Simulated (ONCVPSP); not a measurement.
# An ONCV potential for Au, from input to tests

Aim: build the potential from the settings below, then test how well it stands in for the atom: other configurations, scattering, ghost states and the plane-wave cutoff that it needs.

Program: ONCVPSP 4.0.1. Reference atom: PBE, scalar-relativistic, spherical and spin-unpolarised. All values are calculated.

### Step 1. The atom and the settings

The settings as typed:

* element: gold (Au, Z = 79)
* type: optimised norm-conserving Vanderbilt (ONCV)
* frozen core: [Kr] 4d10 4f14
* valence charge: 19
* reference configuration: 5s2 5p6 5d10 6s1
* partial waves: 5s+6s: rc 1.75 bohr, ncon 4, nbas 8, qcut 5.4 1/bohr, 2 projectors; 5p: rc 1.35 bohr, ncon 4, nbas 9, qcut 8.9 1/bohr, 2 projectors, debl 0.8 Ha; 5d: rc 1.35 bohr, ncon 4, nbas 8, qcut 13.2 1/bohr, local
* local potential: the d channel
* core correction: Teter function, fcfact 4.5, rcfact 1.45

The nodes and maxima of the atom's own shells, from an earlier all-electron run, set the scale for the radii.

All-electron outer shells of the reference configuration (PBE, scalar-relativistic, ld1.x):

```
shell  level (eV)  outermost node (bohr)  outermost maximum (bohr)
   5s     -108.37                   0.48                      0.84
   4f      -81.12                      –                      0.37
   5p      -59.78                   0.52                      0.96
   5d       -6.88                   0.56                      1.21
   6s       -5.76                   1.11                      2.32
   6p       -0.77                   1.32                      3.64
```

### Step 2. Generating the potential

The input, Au.dat:

```
# ATOM AND REFERENCE CONFIGURATION
# atsym  z   nc   nv     iexc    psfile
  Au 79.00   10    4        4      upf
#
#   n    l    f
    1    0    2.00
    2    0    2.00
    2    1    6.00
    3    0    2.00
    3    1    6.00
    3    2   10.00
    4    0    2.00
    4    1    6.00
    4    2   10.00
    4    3   14.00
    5    0    2.00
    5    1    6.00
    5    2   10.00
    6    0    1.00
#
# PSEUDOPOTENTIAL AND OPTIMIZATION
# lmax
    2
#
#   l,   rc,      ep,       ncon, nbas, qcut
    0    1.75    0.00    4    8    5.40
    1    1.35    0.00    4    9    8.90
    2    1.35    0.00    4    8   13.20
#
# LOCAL POTENTIAL
# lloc, lpopt,  rc(5),   dvloc0
    2    5    1.35    0.00
#
# VANDERBILT-KLEINMAN-BYLANDER PROJECTORs
# l, nproj, debl
    0    2    1.30
    1    2    0.80
    2    0    2.00
#
# MODEL CORE CHARGE
# icmod, fcfact, rcfact
    3    4.50    1.45
#
# LOG DERIVATIVE ANALYSIS
# epsh1, epsh2, depsh
   -5.00    5.00    0.04
#
# OUTPUT GRID
# rlmax, drl
    6.00    0.01
#
# TEST CONFIGURATIONS
# ncnf
    4
# nvcnf
#   n    l    f
    4
    5    0    2.00
    5    1    6.00
    5    2   10.00
    6    0    0.00
#
    4
    5    0    2.00
    5    1    6.00
    5    2    9.00
    6    0    0.00
#
    4
    5    0    2.00
    5    1    6.00
    5    2    8.00
    6    0    0.00
#
    5
    5    0    2.00
    5    1    6.00
    5    2    9.00
    6    0    1.00
    6    1    1.00
#
```

Run with:

```console
$ oncvpsp.x < Au.dat > Au.out
```

The output, Au.out (without the consistency checks and plot data):

```text
ONCVPSP  (Optimized Norm-Conservinng Vanderbilt PSeudopotential)
scalar-relativistic version 4.0.1

#   n    l    f        energy (Ha)
    1    0    2.00    -2.9689259E+03
    2    0    2.00    -5.2382240E+02
    2    1    6.00    -4.5276778E+02
    3    0    2.00    -1.2363495E+02
    3    1    6.00    -1.0302982E+02
    3    2   10.00    -8.1043342E+01
    4    0    2.00    -2.6835011E+01
    4    1    6.00    -2.0080110E+01
    4    2   10.00    -1.1976524E+01
    4    3   14.00    -2.9811731E+00
    5    0    2.00    -3.9824900E+00
    5    1    6.00    -2.1969617E+00
    5    2   10.00    -2.5273410E-01
    6    0    1.00    -2.1176012E-01

Reference configufation results
  iterations    27
  all-electron total energy (Ha)   -1.90118705D+04

Begin loop to  construct optimized pseudo wave functions
and semi-local pseudopoentials for all angular momenta

Calculating optimized projector #   1

 for l=   0

    Fraction of norm inside rc  0.987387
    Optimizing pswf for qcut=   5.40 a_B^-1,  ecut=  14.56 Ha
    Residual kinetic energy error=  7.74D-05 Ha

    Energy error per electron        Cutoff
         Ha          eV             Ha
         0.01000     0.27211        6.85
         0.00100     0.02721        8.70
         0.00010     0.00272       12.60
         0.00001     0.00027       55.56

Calculating optimized projector #   2

 for l=   0

    Fraction of norm inside rc  0.118619
    Optimizing pswf for qcut=   5.40 a_B^-1,  ecut=  14.56 Ha
    Residual kinetic energy error=  3.91D-04 Ha

    Energy error per electron        Cutoff
         Ha          eV             Ha
         0.01000     0.27211        5.62
         0.00100     0.02721       10.05
         0.00010     0.00272       38.09
         0.00001     0.00027       74.40

WARNING wellstate: negative energy specified for n= 6 l=  1
WARNING scattering state with energy  0.25000000
WARNING will be used for the first projector

   Wellstate for l =  1  n =  6
     eigenvalue =   0.2500
     asymptotic potential =   0.7500
     half-point radius =  3.6332

Calculating optimized projector #   1

 for l=   1

    Fraction of norm inside rc  0.800066
    Optimizing pswf for qcut=   8.89 a_B^-1,  ecut=  39.55 Ha
    Residual kinetic energy error=  4.42D-05 Ha

    Energy error per electron        Cutoff
         Ha          eV             Ha
         0.01000     0.27211       23.69
         0.00100     0.02721       31.60
         0.00010     0.00272       37.42
         0.00001     0.00027      104.66

Calculating optimized projector #   2

 for l=   1

    Fraction of norm inside rc  0.054719
    Optimizing pswf for qcut=   8.89 a_B^-1,  ecut=  39.55 Ha
    Residual kinetic energy error=  1.73D-05 Ha

    Energy error per electron        Cutoff
         Ha          eV             Ha
         0.01000     0.27211       10.83
         0.00100     0.02721       28.14
         0.00010     0.00272       35.11
         0.00001     0.00027       43.56

Calculating optimized projector #   1

 for l=   2

    Fraction of norm inside rc  0.419608
    Optimizing pswf for qcut=  13.19 a_B^-1,  ecut=  86.94 Ha
    Residual kinetic energy error=  9.12D-09 Ha

    Energy error per electron        Cutoff
         Ha          eV             Ha
         0.01000     0.27211       15.49
         0.00100     0.02721       31.98
         0.00010     0.00272       45.05
         0.00001     0.00027       53.79

Construct Vanderbilt / Kleinmman-Bylander projectors

B matrix Hermiticity error, ll=   0
   1   2    6.4752E-04

  Orthonormal projector coefficients -2.2551E+01  2.7181E+00

B matrix Hermiticity error, ll=   1
   1   2    4.0580E-04

  Orthonormal projector coefficients  3.6038E+00 -2.3375E-01

Model core correction analysis
  based on d2Exc/dn_idn_j

d2excae - all-electron derivatives

   -3.004153D-02   -2.565742D-02   -1.244171D-02   -1.485112D-03
   -2.565748D-02   -2.494441D-02   -1.534942D-02   -2.133440D-03
   -1.244178D-02   -1.534947D-02   -1.683188D-02   -9.877649D-03
   -1.485069D-03   -2.133230D-03   -9.876719D-03   -2.465249D-02

d2excps - pseudofunction derivatives with no core correction

   -6.257308D-02   -3.244114D-02   -1.352498D-02   -4.253800D-03
   -3.244175D-02   -3.086344D-02   -1.748501D-02   -2.548109D-03
   -1.352454D-02   -1.748517D-02   -1.762281D-02   -9.967449D-03
   -4.257499D-03   -2.547924D-03   -9.966514D-03   -2.488618D-02

rms 2nd derivative error    8.707905E-03

rmatch, rhocmatch    0.7917   19.8320

Teter function model core charge with specified parameters

d2excps - pseudofunction derivatives with core correction

   -2.847713D-02   -2.067673D-02   -1.020448D-02   -1.797239D-03
   -2.067669D-02   -2.300414D-02   -1.479534D-02   -1.989843D-03
   -1.020446D-02   -1.479536D-02   -1.663602D-02   -9.854778D-03
   -1.797199D-03   -1.989632D-03   -9.853841D-03   -2.467929D-02

rms 2nd derivative error    2.042191E-03

Pseudoatom total energy -138.098695

Diagnostic tests using Vanderbilt-Kleinman-Bylander pseudopotentials
  1 or more projectors used as specified by nproj input data

   l    rcore       rmatch      e in        delta e   norm test  slope test

   0   1.7543350   1.8076004  -3.9824900   0.0000091   0.9997276   0.9996974
   0   1.7543350   1.8076004  -0.2117601   0.0000037   1.0001012   1.0000794

   1   1.3564361   1.3976205  -2.1969617  -0.0000186   1.0002442   1.0002647
   1   1.3564361   1.3976205   0.2500000  -0.0000099   1.0004770   1.0004770

   2   1.3564361   1.3976205  -0.2527341   0.0000028   1.0000040   1.0000072

 Testing for bound ghosts
   n   l    E NL Schr. Eq   E Basis Diag.   E Cutoff

       0                      -13.893573     86.39  WARNING - GHOST(-)
   1   0       -3.982481       -3.982479     86.39
   2   0       -0.211756       -0.184708     86.39

   2   1       -2.196980       -2.196940    215.15

 Testing for highly-localized positive-energy ghosts
       l    <radius>/rc     E Basis Diag.   E Cutoff

Test configuration 0

   n   l     f        eae           eps        diff
   1   0  2.0000-2968.92589778
   2   0  2.0000 -523.82239757
   2   1  6.0000 -452.76777819
   3   0  2.0000 -123.63495332
   3   1  6.0000 -103.02982059
   3   2 10.0000  -81.04334170
   4   0  2.0000  -26.83501075
   4   1  6.0000  -20.08010982
   4   2 10.0000  -11.97652401
   4   3 14.0000   -2.98117312
   5   0  2.0000   -3.98249004   -3.98248098    9.06D-06
   5   1  6.0000   -2.19696170   -2.19698029   -1.86D-05
   5   2 10.0000   -0.25273410   -0.25273125    2.85D-06
   6   0  1.0000   -0.21176012   -0.21175642    3.70D-06

    Total energies and differences
      AE_ref= -1.90118705D+04  AE_tst= -1.90118705D+04  dif=  0.00D+00
      PS_ref= -1.38098695D+02  PS_tst= -1.38098695D+02  dif=  0.00D+00
      PSP excitation error=  0.00D+00

Test configuration 1

   n   l     f        eae           eps        diff
   1   0  2.0000-2969.23845579
   2   0  2.0000 -524.13205489
   2   1  6.0000 -453.07748944
   3   0  2.0000 -123.94533868
   3   1  6.0000 -103.34021348
   3   2 10.0000  -81.35347159
   4   0  2.0000  -27.14592613
   4   1  6.0000  -20.39101133
   4   2 10.0000  -12.28732625
   4   3 14.0000   -3.29206627
   5   0  2.0000   -4.29519845   -4.29901382   -3.82D-03
   5   1  6.0000   -2.51159431   -2.51229071   -6.96D-04
   5   2 10.0000   -0.56330305   -0.56321778    8.53D-05

    Total energies and differences
      AE_ref= -1.90118705D+04  AE_tst= -1.90115247D+04  dif=  3.46D-01
      PS_ref= -1.38098695D+02  PS_tst= -1.37752610D+02  dif=  3.46D-01
      PSP excitation error= -3.17D-04

Test configuration 2

   n   l     f        eae           eps        diff
   1   0  2.0000-2969.72618425
   2   0  2.0000 -524.62115712
   2   1  6.0000 -453.56656093
   3   0  2.0000 -124.43344283
   3   1  6.0000 -103.82830940
   3   2 10.0000  -81.84179869
   4   0  2.0000  -27.63340372
   4   1  6.0000  -20.87845512
   4   2 10.0000  -12.77477372
   4   3 14.0000   -3.77917787
   5   0  2.0000   -4.77767282   -4.78087366   -3.20D-03
   5   1  6.0000   -2.98759060   -2.98809556   -5.05D-04
   5   2  9.0000   -1.00452237   -1.00439369    1.29D-04

    Total energies and differences
      AE_ref= -1.90118705D+04  AE_tst= -1.90107453D+04  dif=  1.13D+00
      PS_ref= -1.38098695D+02  PS_tst= -1.36973215D+02  dif=  1.13D+00
      PSP excitation error= -3.15D-04

Test configuration 3

   n   l     f        eae           eps        diff
   1   0  2.0000-2970.27701397
   2   0  2.0000 -525.17380356
   2   1  6.0000 -454.11921575
   3   0  2.0000 -124.98366221
   3   1  6.0000 -104.37851569
   3   2 10.0000  -82.39247151
   4   0  2.0000  -28.18194718
   4   1  6.0000  -21.42687137
   4   2 10.0000  -13.32310224
   4   3 14.0000   -4.32673582
   5   0  2.0000   -5.31599183   -5.31921855   -3.23D-03
   5   1  6.0000   -3.51618655   -3.51669412   -5.08D-04
   5   2  8.0000   -1.49306472   -1.49299162    7.31D-05

    Total energies and differences
      AE_ref= -1.90118705D+04  AE_tst= -1.90095003D+04  dif=  2.37D+00
      PS_ref= -1.38098695D+02  PS_tst= -1.35728075D+02  dif=  2.37D+00
      PSP excitation error= -4.79D-04

Test configuration 4

   n   l     f        eae           eps        diff
   1   0  2.0000-2969.11377668
   2   0  2.0000 -524.01325365
   2   1  6.0000 -452.95851115
   3   0  2.0000 -123.82514861
   3   1  6.0000 -103.21999912
   3   2 10.0000  -81.23380354
   4   0  2.0000  -27.02475652
   4   1  6.0000  -20.26985767
   4   2 10.0000  -12.16635749
   4   3 14.0000   -3.17080798
   5   0  2.0000   -4.16856026   -4.16691528    1.64D-03
   5   1  6.0000   -2.37722152   -2.37703505    1.86D-04
   5   2  9.0000   -0.40393353   -0.40409342   -1.60D-04
   6   0  1.0000   -0.29933211   -0.29915368    1.78D-04
   6   1  1.0000   -0.07682554   -0.07682467    8.65D-07

    Total energies and differences
      AE_ref= -1.90118705D+04  AE_tst= -1.90115950D+04  dif=  2.76D-01
      PS_ref= -1.38098695D+02  PS_tst= -1.37823181D+02  dif=  2.76D-01
      PSP excitation error= -3.46D-06
```

Run time: 7.1 s. Hardware: 1 thread of Intel Xeon Platinum 8259CL at 2.50GHz, shared host.

The projector energies used in the p channel were -2.197, 0.250 Ha; the program set a typed value aside.

All-electron and pseudo partial waves u(r) = r·R(r), from the program's wave files:

| r (bohr) | 5p AE | 5p PS |
| --- | --- | --- |
| 0.088 | 0.1681 | 0.0164 |
| 0.175 | 0.2642 | 0.0655 |
| 0.262 | -0.3755 | 0.1480 |
| 0.350 | -0.6094 | 0.2642 |
| 0.438 | -0.3739 | 0.4080 |
| 0.525 | 0.0502 | 0.5676 |
| 0.612 | 0.4683 | 0.7303 |
| 0.700 | 0.7949 | 0.8806 |
| 0.788 | 1.0052 | 0.9997 |
| 0.875 | 1.1102 | 1.0750 |
| 0.962 | 1.1359 | 1.1035 |
| 1.050 | 1.1052 | 1.0868 |
| 1.138 | 1.0382 | 1.0316 |
| 1.225 | 0.9519 | 0.9507 |
| 1.312 | 0.8570 | 0.8567 |
| 1.400 | 0.7597 | 0.7595 |
| 1.487 | 0.6672 | 0.6670 |
| 1.575 | 0.5801 | 0.5799 |
| 1.662 | 0.5018 | 0.5017 |
| 1.750 | 0.4309 | 0.4308 |
| 1.838 | 0.3685 | 0.3684 |
| 1.925 | 0.3145 | 0.3144 |
| 2.012 | 0.2676 | 0.2676 |
| 2.100 | 0.2268 | 0.2267 |
| 2.188 | 0.1917 | 0.1917 |
| 2.275 | 0.1622 | 0.1621 |

Densities times 4π (e/bohr³); a dash where the program caps the true core:

| r (bohr) | pseudo valence | true core | model core |
| --- | --- | --- | --- |
| 0.088 | 11.34 | – | 87.6 |
| 0.262 | 12.06 | – | 75.64 |
| 0.438 | 14.47 | – | 55.95 |
| 0.612 | 17.84 | – | 35.38 |
| 0.788 | 19.12 | 20.51 | 18.61 |
| 0.962 | 16.47 | 4.608 | 8.039 |
| 1.138 | 11.63 | 1.135 | 2.666 |
| 1.312 | 7.297 | 0.3109 | 0.6339 |
| 1.487 | 4.4 | 0.09024 | 0.08317 |
| 1.662 | 2.674 | 0.02753 | 0.001807 |
| 1.838 | 1.662 | 0.008635 | 0.00148 |
| 2.012 | 1.069 | 0.002829 | 0.001346 |
| 2.188 | 0.7022 | 0.000938 | 0.0001527 |

### Step 3. The configuration tests of the same run

Energies count from the reference configuration 5s2 5p6 5d10 6s1; the error is all-electron less pseudo.

| valence configuration | charge | ΔE all-electron (eV) | error AE − PS (meV) |
| --- | --- | --- | --- |
| 5s2 5p6 5d10 6s0 | +1 | 9.409 | -8.6 |
| 5s2 5p6 5d9 6s0 | +2 | 30.617 | -8.6 |
| 5s2 5p6 5d8 6s0 | +3 | 64.495 | -13 |
| 5s2 5p6 5d9 6s1 6p1 | 0 | 7.497 | -0.1 |

### Step 4. Does it scatter like the atom?

Taken from the files of the generation run. The phase is arctan(r·R′/R) of the radial function R, unwrapped, with energies in Ha. A pole is an energy at which the radial function vanishes at the test radius. The pseudo phase is shifted by a multiple of π to meet the all-electron one at the reference energy. Levels narrower than the energy grid can be missing from the poles. The last column is the largest difference on the grid between −0.5 and +0.5 Ha.

```tsv
channel	radius (bohr)	reference (Ha)	poles AE	poles PS	window around the reference with phases within 0.05 rad (Ha)	largest difference near zero (rad)
s	1.78	-0.21	-3.84, 4.51	-3.83	the whole range	0.006
p	1.37	-2.20	-0.43	-0.43	the whole range	0.000
d	1.37	-0.25	2.98	2.91	the whole range	0.000
```

Phases (rad) along the scan:

| E (Ha) | s AE | s PS | d AE | d PS |
| --- | --- | --- | --- | --- |
| -4.96 | 1.237 | 1.248 | 1.214 | 1.211 |
| -4.48 | 1.050 | 1.067 | 1.180 | 1.177 |
| -4.00 | -1.348 | -1.348 | 1.135 | 1.132 |
| -3.52 | -1.710 | -1.706 | 1.075 | 1.072 |
| -3.04 | -1.797 | -1.792 | 0.991 | 0.987 |
| -2.56 | -1.859 | -1.853 | 0.864 | 0.859 |
| -2.08 | -1.925 | -1.919 | 0.658 | 0.652 |
| -1.60 | -2.013 | -2.007 | 0.312 | 0.307 |
| -1.12 | -2.149 | -2.144 | -0.194 | -0.198 |
| -0.64 | -2.391 | -2.389 | -0.683 | -0.683 |
| -0.16 | -2.868 | -2.868 | -1.003 | -1.003 |
| 0.32 | -3.564 | -3.558 | -1.195 | -1.196 |
| 0.80 | -4.055 | -4.041 | -1.317 | -1.318 |
| 1.28 | -4.304 | -4.286 | -1.400 | -1.402 |
| 1.76 | -4.440 | -4.421 | -1.462 | -1.465 |
| 2.24 | -4.525 | -4.504 | -1.510 | -1.514 |
| 2.72 | -4.584 | -4.560 | -1.551 | -1.556 |
| 3.20 | -4.628 | -4.601 | -1.586 | -1.593 |
| 3.68 | -4.663 | -4.633 | -1.619 | -1.628 |
| 4.16 | -4.693 | -4.659 | -1.651 | -1.662 |
| 4.64 | -4.719 | -4.681 | -1.683 | -1.699 |

### Step 5. Convergence and ghost test

From the same output: the cutoffs (Ha) at which the residual kinetic energy of the hardest occupied pseudo-wave falls to 1 and 0.1 mHa per electron are 32 Ha and 45 Ha.

The program's own ghost test: GHOST(-) flagged for s at -378.1 eV; no localised positive-energy state flagged.

Cutoff (Ha) at which the first wave of each channel reaches a given error (Ha per electron):

| error | s | p | d |
| --- | --- | --- | --- |
| 1.0e-02 | 6.9 | 23.7 | 15.5 |
| 3.2e-03 | 7.9 | 28.2 | 18.2 |
| 1.0e-03 | 8.7 | 31.6 | 32.0 |
| 3.2e-04 | 9.6 | 34.4 | 39.4 |
| 1.0e-04 | 12.6 | 37.4 | 45.0 |
| 3.2e-05 | 36.8 | 46.2 | 49.7 |
| 1.0e-05 | 55.6 | 104.7 | 53.8 |

### Step 6. Results

| quantity | value |
| --- | --- |
| cutoffs for 1 and 0.1 mHa per electron, occupied waves | 32 Ha and 45 Ha |
| bound ghosts | s at -378.06 eV |
| GHOST(+) flags | none at low energy |
| largest test error (AE − PS) | -13 meV, for 5s2 5p6 5d8 6s0 |
| largest phase difference near zero energy, channels read | 0.006 rad |
| rms error of d²Exc/dn², without and with the model core | 8.71 and 2.04 mHa |
| projector energies reset by the program | p: -2.197, 0.250 Ha |

It has a bound ghost (s), a state that the atom doesn't have, and that rules the file out. By total energies transferability is good: the largest error is 13 meV on 64.5 eV, for 5s2 5p6 5d8 6s0. Atomic tests can pass in spite of a ghost, since they solve only for the levels asked. The potential is of middling hardness: the looser tolerance needs 32 Ha. Near zero energy the phases of the channels with partial waves agree within 0.006 rad. These are tests on the free atom; a crystal test is still owed.
